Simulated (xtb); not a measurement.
**C2H7NSi2 (SMILES N#CC([SiH3])[SiH3]): GFN1-xTB**

Aim: the vertical singlet–triplet gap of C2H7NSi2 at GFN1-xTB, from 2 runs. 

The calculation is run with xtb 6.7.1.

10 further runs of the same task are left out: 10 set aside as unsound or not needed.

**1. The system as given**

The species is C2H7NSi2 (12 atoms), meant as a singlet with charge 0. As SMILES, `N#CC([SiH3])[SiH3]`. The coordinates come from a GFN2-xTB relaxation.

Bond lengths: N1–C2 1.146 Å, C2–C3 1.421 Å, C3–Si4 1.918 Å, C3–Si5 1.918 Å, C3–H6 1.094 Å, Si4–H7 1.461 Å, Si4–H8 1.463 Å, Si4–H9 1.464 Å, Si5–H10 1.461 Å, Si5–H11 1.463 Å, Si5–H12 1.464 Å. Some angles: N1–C2–C3 178.6°, C2–C3–Si4 108.9°, C2–C3–Si5 108.9°, Si4–C3–Si5 114.8°, C2–C3–H6 107.7°, Si4–C3–H6 108.2°, Si5–C3–H6 108.2°, C3–Si4–H7 109.2°, C3–Si4–H8 108.8°, C3–Si4–H9 106.8°.

**2. Energy and gradient at GFN1-xTB**

Input file coord:

```
$coord angs
     1.9662300    -0.7383700     1.8618200  N
     1.1989300    -0.2105000     1.1932500  C
     0.2416600     0.4132500     0.3490200  C
    -1.4928600    -0.3072300     0.7385900  Si
     0.8028900     0.2181400    -1.4749000  Si
     0.2303800     1.4802600     0.5903500  H
    -1.4987900    -1.7354100     0.4327500  H
    -1.7898600    -0.0807600     2.1526000  H
    -2.4491700     0.4121100    -0.1039400  H
     0.8382400    -1.2014100    -1.8168300  H
     2.1278100     0.8189500    -1.6252100  H
    -0.1754600     0.9309700    -2.2975000  H
$end
```

Launch:

```bash
$ xtb coord --gfn1 --grad --json | tee xtb.out
```

The program printed:

```text
* xtb version 6.7.1
[...]
[WARNING] Please study the warnings concerning your input carefully
-1- prog_main_parseArguments: The use of '--gfn1' is discouraged, please use '--gfn 1' next time
########################################################################
[...]
          :  # basis functions                  46          :
[...]
          :  # electrons                        28          :
[...]
          :  Hamiltonian                  GFN1-xTB          :
[...]
          :  net charge                          0          :
          :  unpaired electrons                  0          :
[...]
   *** convergence criteria satisfied after 10 iterations ***
[...]
         ::                     SUMMARY                     ::
         :::::::::::::::::::::::::::::::::::::::::::::::::::::
         :: total energy             -14.869462210629 Eh    ::
         :: gradient norm              0.028283135951 Eh/a0 ::
         :: HOMO-LUMO gap              5.390213107577 eV    ::
         ::.................................................::
         :: SCC energy               -15.077842489907 Eh    ::
         :: -> electrostatic           0.024707366862 Eh    ::
         :: repulsion energy           0.213374639396 Eh    ::
         :: dispersion energy         -0.004994360118 Eh    ::
         :: halogen bond corr.         0.000000000000 Eh    ::
         :: add. restraining           0.000000000000 Eh    ::
         :: total charge               0.000000000000 e     ::
         :::::::::::::::::::::::::::::::::::::::::::::::::::::
[...]
        14        2.0000           -0.4376471             -11.9090 (HOMO)
        15                         -0.2395604              -6.5188 (LUMO)
[...]
     #   Z sym  total        # sym  WBO       # sym  WBO       # sym  WBO
 ---------------------------------------------------------------------------
     1   7 N    2.999 --     2 C    2.764
     2   6 C    3.962 --     1 N    2.764     3 C    1.032
     3   6 C    3.943 --     2 C    1.032     4 Si   0.940     5 Si   0.940
                             6 H    0.855
     4  14 Si   4.041 --     3 C    0.940     8 H    0.930     7 H    0.929
                             9 H    0.927     5 Si   0.119
     5  14 Si   4.040 --     3 C    0.940    11 H    0.930    10 H    0.929
                            12 H    0.927     4 Si   0.119
     6   1 H    0.993 --     3 C    0.855
     7   1 H    0.990 --     4 Si   0.929
     8   1 H    0.991 --     4 Si   0.930
     9   1 H    0.989 --     4 Si   0.927
    10   1 H    0.990 --     5 Si   0.929
[...]
          | TOTAL ENERGY              -14.869462210629 Eh   |
          | GRADIENT NORM               0.028283135951 Eh/α |
          | HOMO-LUMO GAP               5.390213107577 eV   |
           -------------------------------------------------
[...]
```

Standard error:

```text
normal termination of xtb
```

Run time: 0.038 s. Hardware: 1 thread of Intel Xeon 6975P-C (Granite Rapids), shared host.

**3. The triplet, same level**

Input file detailed.inp:

```
$chrg 0
$spin 2
$end
```

coord is that of step 2.

Launch:

```bash
$ xtb coord --gfn 1 -I detailed.inp --grad --json > coord.out 2> xtb.err
```

The program printed:

```text
* xtb version 6.7.1
[...]
          :  # basis functions                  46          :
[...]
          :  # electrons                        28          :
[...]
          :  Hamiltonian                  GFN1-xTB          :
[...]
          :  net charge                          0          :
          :  unpaired electrons                  2          :
[...]
   *** convergence criteria satisfied after 13 iterations ***
[...]
         ::                     SUMMARY                     ::
         :::::::::::::::::::::::::::::::::::::::::::::::::::::
         :: total energy             -14.665603812495 Eh    ::
         :: gradient norm              0.219693123460 Eh/a0 ::
         :: HOMO-LUMO gap              0.199490860287 eV    ::
         ::.................................................::
         :: SCC energy               -14.873984091773 Eh    ::
         :: -> electrostatic           0.019861759826 Eh    ::
         :: repulsion energy           0.213374639396 Eh    ::
         :: dispersion energy         -0.004994360118 Eh    ::
         :: halogen bond corr.         0.000000000000 Eh    ::
         :: add. restraining           0.000000000000 Eh    ::
         :: total charge               0.000000000069 e     ::
         :::::::::::::::::::::::::::::::::::::::::::::::::::::
[...]
        15        0.9793           -0.2333344              -6.3494 (HOMO)
        16        0.0207           -0.2260032              -6.1499 (LUMO)
[...]
     #   Z sym  total        # sym  WBO       # sym  WBO       # sym  WBO
 ---------------------------------------------------------------------------
     1   7 N    2.712 --     2 C    2.219     3 C    0.171     5 Si   0.132
                             4 Si   0.132
     2   6 C    3.867 --     1 N    2.219     3 C    1.189     5 Si   0.210
                             4 Si   0.210
     3   6 C    3.806 --     2 C    1.189     6 H    0.877     4 Si   0.747
                             5 Si   0.747     1 N    0.171
     4  14 Si   4.173 --     7 H    0.928     9 H    0.922     8 H    0.900
                             3 C    0.747     5 Si   0.269     2 C    0.210
                             1 N    0.132
     5  14 Si   4.172 --    10 H    0.928    12 H    0.922    11 H    0.900
                             3 C    0.747     4 Si   0.269     2 C    0.210
                             1 N    0.132
     6   1 H    1.005 --     3 C    0.877
[...]
          | TOTAL ENERGY              -14.665603812495 Eh   |
          | GRADIENT NORM               0.219693123460 Eh/α |
          | HOMO-LUMO GAP               0.199490860287 eV   |
           -------------------------------------------------
[...]
```

Standard error:

```text
normal termination of xtb
```

It took 0.038 s on 1 thread of Intel Xeon 6975P-C (Granite Rapids), shared host.

**4. Outcome**

At GFN1-xTB:

| quantity | value |
| --- | --- |
| singlet: total energy | -14.86946 Eh |
| singlet: dipole moment | 3.88 D |
| singlet: HOMO energy | -11.91 eV |
| singlet: LUMO energy | -6.52 eV |
| singlet: HOMO–LUMO gap | 5.39 eV |
| singlet: dispersion energy | -13.11 kJ/mol |
| singlet: largest force on an atom | 0.960 eV/Å |
| triplet: total energy | -14.66560 Eh |
| triplet: dipole moment | 3.43 D |
| triplet: HOMO energy (partly filled) | -6.35 eV |
| triplet: LUMO energy | -6.15 eV |
| triplet: dispersion energy | -13.11 kJ/mol |
| triplet: largest force on an atom | 7.674 eV/Å |
| vertical energy of the triplet above the singlet | 5.547 eV |

In words: The method runs without spin polarisation, so open shells lack the exchange term that lowers high spin: such gaps come out too high and can have the wrong sign. The largest force (singlet) is 0.96 eV/Å: the shape isn't a stationary point for this species at this level. At this shape the triplet lies 5.55 eV (128 kcal/mol) above the singlet. Mulliken charges (triplet) run from -0.32 on N1 to +0.25 on Si4.
